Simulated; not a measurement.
# NaTbC: what a guessed cell relaxes into, part 2 of 2

Aim: relax a trial structure of NaTbC and see where it ends.

DFT PBE, scalar-relativistic, plane waves, PAW; 4f electrons in the core of a trivalent norm-conserving potential.

**4. Final relaxation**

The end of the coarse run is made exact in the group found at a tolerance of 0.06 Å and reduced to its primitive cell.

The input, input.yaml:

```yaml
crystal:
  lattice:
    - [4.9405030253, 0.0, 0.0]
    - [0.0, 4.9405030253, 0.0]
    - [0.0, 0.0, 4.2254851272]
  atoms:
    - { symbol: Na, position: [0.0, 0.0, 0.0] }
    - { symbol: Tb, position: [0.5, 0.5, 0.0] }
    - { symbol: C, position: [0.5, 0.5, 0.5] }
basis:
  ecutwfc: 690
kpoints:
  mp_grid: { grid: [10, 10, 12] }
hamiltonian:
  xc: pbe
  pseudopotentials:
    kind: paw
    paw: { Tb: "pseudopotentials/pbe/nc/lanthanide_3plus/Tb.nc.paw" }
scf:
  occupations: { method: gaussian, width: 0.1 }
output:
  forces: true
  stress: true
  eigenvalues: true
  write_density: true
  write_potential: true
  elf: true
  volumetric_format: npy
relax:
  adjacent_minimum: "off"
  f_tol: 0.01
  max_steps: 80
  cell: { stress_tol: 0.05 }
```

Launch:

```sh
> dft run input.yaml --threads 1 --pin off --max-ram 2560MiB --backend cpu --events-out ev --progress --plain --runs-dir out
```

The program printed (excerpt; [...] marks lines left out):

```text
Warning: RAYON_NUM_THREADS=1 ignored (pool sized by the plan → 1); use --threads N
Tb: read from a norm-conserving record beside PAW files; such a site has no one-centre terms, and under a hybrid no exact exchange with its core (scaled_semilocal), whatever hamiltonian.pseudopotentials.frozen_core_exchange says
[...]
Pseudopotentials: kind: paw
Pseudopotential: Na, paw, valence charge 9, recommended cutoff 420 eV (normal), Na.paw
Pseudopotential: Tb, nc, valence charge 11, recommended cutoff 680.284656 eV (normal), <dir>
Pseudopotential: C, paw, valence charge 4, recommended cutoff 420 eV (normal), C.paw
Functional definition: PBE
[...]
Crystal: 3 atoms, lattice volume = 103.138 Å³
Basis set: ecut = 690 eV, 4215 PW (Γ), exchange–correlation on 90×90×80 points (8 copies of the dense FFT grid, shifted against one another)
[...]
       -0.000000       0.042015       0.000000
        0.000000       0.000000      -0.026659
  P = ⅓ Tr σ = 0.0191 GPa (0.191 kbar)
--- Band table (eV; the first three rows and the last of 147) ---
  k-point 0: bands = ["-50.2684", "-42.6530", "-22.1999", "-22.1999", "-22.1607", "-19.5826", "-19.5826", "-19.3623", "-6.0486", "0.9839", "3.1922", "3.1922", "3.7770", "5.0953", "5.3388", "6.1103"]
[...]
--- Relaxed structure (4 steps of the walk, 4 accepted, 1 SCFs on fresh bases) ---
  F+E_penalty+E_count = -2893.48889912 eV   max|allowed force component| = 7.921e-30 eV/Å   (the final SCF, on the basis selected at the relaxed cell)
  cell:  # Å, volume = 106.3666 Å³
    - [4.975329873749305, 7.354955124307962e-34, -4.397220948173611e-34]
    - [7.354955124307962e-34, 4.975329873749305, 6.340478555437899e-36]
    - [-3.76082994431354e-34, 5.422848179251246e-36, 4.296960022238855]
  atoms:
    - { symbol: Na, position: [5.529416082080198e-35, -4.267355551749266e-35, -1.6276061583887832e-35] }
    - { symbol: Tb, position: [0.5, 0.5, 3.865008243028979e-36] }
    - { symbol: C, position: [0.5, 0.5, 0.5] }
```

It took 2.8 min on 1 thread of Arm Neoverse V1, shared host; peak memory 0.72 GiB.

Step by step:

```csv
step,E - E(step 1) (eV/cell),largest force component (eV/Å),pressure (GPa),volume (Å³)
1,0.0000,0.0000,1.01,103.14
2,-0.0140,0.0000,0.40,104.87
3,-0.0158,0.0000,-0.03,106.20
4,-0.0160,0.0000,0.02,106.37
5,-0.0161,0.0000,0.02,106.37
```

Step 1 is the start. Step 5 repeats the geometry before it on a plane-wave basis chosen anew for that cell, so its energy need not be comparable with the rows above.

|  | before | after | change |
| --- | --- | --- | --- |
| a (Å) | 4.941 | 4.975 | +0.7 % |
| b (Å) | 4.941 | 4.975 | +0.7 % |
| c (Å) | 4.225 | 4.297 | +1.7 % |
| volume (Å³/atom) | 34.38 | 35.46 | +3.1 % |
| shortest distance (Å) | 2.113 | 2.148 | +1.7 % |
| space group (0.01 Å) | P4/mmm | P4/mmm | same |

The run keeps the 16 symmetry operations of the start, so it could not have lowered the symmetry.

Density in a lattice plane of the grid's cell (edges 4.98 and 4.30 Å, at 0.500 of the third edge), which holds Tb and C.

Ten even steps from '0' (0.02 e/Å³) to '9' (2.63 e/Å³):
```
000000014897579841000000
000000012699999621000000
000000001357775310000000
000000000123332100000000
000000000112221100000000
000000001123332110000000
000000001234543210000000
000000001346664310000000
000000001356665310000000
000000001346664310000000
000000001234543210000000
000000001123332110000000
000000000112221100000000
000000000123332100000000
000000001357775310000000
000000012699999621000000
000000014897579841000000
000000015994249951000000
```
Columns run along the first of these edges and rows up along the second, over one cell in 24 and 18 even steps from the bottom left corner. Atoms in the plane (fractional): Tb at (0.50, 0.00), C at (0.50, 0.50).

ELF in the same plane.

Ten even steps from '0' (0.01) to '9' (0.85):
```
775210259984248995201257
664210137998889973101246
543210013689998631001234
332211111245554211111223
222222233344444333222222
111223567788888776532211
011235689998889998653211
001235789985358998753210
001246789962026998764210
001235789985358998753210
011235689998889998653211
111223567788888776532211
222222233344444333222222
332211111245554211111223
543210013689998631001234
664210137998889973101246
775210259984248995201257
875210269972027996201257
```
Columns run along the first of these edges and rows up along the second, over one cell in 24 and 18 even steps from the bottom left corner. Atoms in the plane (fractional): Tb at (0.50, 0.00), C at (0.50, 0.50).

Both are smooth fields of the valence electrons: close to the nuclei they are not physical.

The highest ELF values outside the cores: 0.83 beside C, off the lines to its neighbours, 0.8 Å from C; 0.70 between the atoms, 2.4 Å from Na.

**5. Changing settings: starting moments, chi_scale 0.3, spin_polarized true, ecutwfc left out**

The input, input.yaml:

```yaml
crystal:
  lattice:
    - [4.9753298737, 0.0, 0.0]
    - [0.0, 4.9753298737, 0.0]
    - [0.0, 0.0, 4.2969600222]
  atoms:
    - { symbol: Na, position: [0.0, 0.0, 0.0], spin: 1.0 }
    - { symbol: Tb, position: [0.5, 0.5, 0.0], spin: -4.0 }
    - { symbol: C, position: [0.5, 0.5, 0.5], spin: 0.5 }
kpoints:
  mp_grid: { grid: [10, 10, 12] }
hamiltonian:
  xc: pbe
  pseudopotentials:
    kind: paw
    paw: { Tb: "pseudopotentials/pbe/nc/lanthanide_3plus/Tb.nc.paw" }
scf:
  occupations: { method: gaussian, width: 0.1 }
  initial_density: { chi_scale: 0.3 }
output:
  forces: true
  eigenvalues: true
  stress: true
magnetization:
  spin_polarized: true
```

Launch:

```sh
> dft run input.yaml --threads 1 --pin off --max-ram 2560MiB --backend cpu --events-out ev --progress --plain --runs-dir out
```

The program printed (excerpt; [...] marks lines left out):

```text
Warning: RAYON_NUM_THREADS=1 ignored (pool sized by the plan → 1); use --threads N
Tb: read from a norm-conserving record beside PAW files; such a site has no one-centre terms, and under a hybrid no exact exchange with its core (scaled_semilocal), whatever hamiltonian.pseudopotentials.frozen_core_exchange says
[...]
[... 5 set-up lines as earlier in the session ...]
[...]
Crystal: 3 atoms, lattice volume = 106.367 Å³
Basis set: ecut = 680.284656 eV, 4279 PW (Γ), exchange–correlation on 90×90×80 points (8 copies of the dense FFT grid, shifted against one another)
Bands: 19, of which v1, the nominal top of the filled ones, is band 12 counted from 1 (11 counted from 0)
Symmetry: 16 space group operations
[...]
WARN: the starting moments were not kept: the SCF closed with an absolute magnetisation of 1.1e-5 μB, where they sum to 5.5 μB in size (3 sites). That is at most 0.1 of that sum. Measured as dr2_m measures the in/out step, that magnetisation stands 5.5e-12 eV from none, at or under the [...]
Magnetization: -0.0000 μB (12.0000 up, 12.0000 down)
Absolute magnetization: 0.0000 μB (∫|ρ↑−ρ↓|, with the PAW one-centre terms)
Spin contamination: 0.0000 ħ² per cell (⟨S²⟩ above its minimum at these occupations)
Per-site moments (μB) at R_I (Å): [(-1.5291676835543016e-6, 1.4512119155874776), (-5.245880988861625e-7, 0.8862480045787501), (3.6751962506068924e-7, 0.8862480045787501)]
Free energy (F): -2893.488834 eV
[...]
E sigma→0 (E₀):  -2893.484941 eV
Entropy (-TS):   -0.007785 eV (-2.595 meV/atom)
Fermi energy:    2.925361 eV
[...]
--- Forces (eV/Å), atoms counted from 1 ---
  atom   1  Na     0.00000000     0.00000000     0.00000000
  atom   2  Tb    -0.00000000    -0.00000000    -0.00000000
  atom   3  C     -0.00000000    -0.00000000    -0.00000000
[...]
--- Stress (GPa, compression-positive) ---
        0.041984       0.000000       0.000000
        0.000000       0.041984       0.000000
        0.000000       0.000000      -0.026540
  P = ⅓ Tr σ = 0.0191 GPa (0.191 kbar)
--- Band table (eV; the first three rows and the last of 294) ---
  k-point 0 ↑: bands = ["-50.2684", "-42.6530", "-22.1999", "-22.1999", "-22.1607", "-19.5826", "-19.5826", "-19.3623", "-6.0486", "0.9839", "3.1922", "3.1922", "3.7770", "5.0953", "5.3388", "6.1103", "6.1103", "7.9747", "8.0796"]
[...]
```

It took 1.8 min on 1 thread of Arm Neoverse V1, shared host; peak memory 1.1 GiB.

| run | ending | energy change | pressure (GPa) | gap (eV) | force (eV/Å) | cycles | time |
| --- | --- | --- | --- | --- | --- | --- | --- |
| step 4 | converged | 0 | 0.0 | 0.00 | 0.00 | - | 2.8 min |
| variant | converged | 0.0 meV/atom | 0.0 | 0.00 | 0.00 | 17 | 1.8 min |

With the changed spin polarisation, start and cutoff the energy stays within 0.5 meV/atom: no moment survives, so both runs end on the same non-magnetic state.

**6. Outcome**

The summary covers parts 1 to 2. Changes of volume or cell count from the first structure of part 1.

| quantity | value |
| --- | --- |
| symmetry at the end (tolerance 0.05 Å) | space group P4/mmm (No. 123) |
| conventional cell | a = 4.975 Å, b = 4.975 Å, c = 4.297 Å, α = 90.00°, β = 90.00°, γ = 90.00° |
| volume | 35.46 Å³/atom |
| energy over the elements | +1.44 eV/atom |
| gap on the mesh | none (metal) |

In words: The symmetry goes from space group Cmmm (No. 65) to space group P4/mmm (No. 123), and the volume per atom grows by 67.1 % from the first guess. With a positive formation energy it can't be a ground state. No finished test with a distortion of lower symmetry is shown, so the end may be a saddle point. The runs treat Tb without spin-orbit coupling. The lanthanide's 4f electrons sit in the core of its potential, so it is trivalent by construction and shows no f bands or moments.
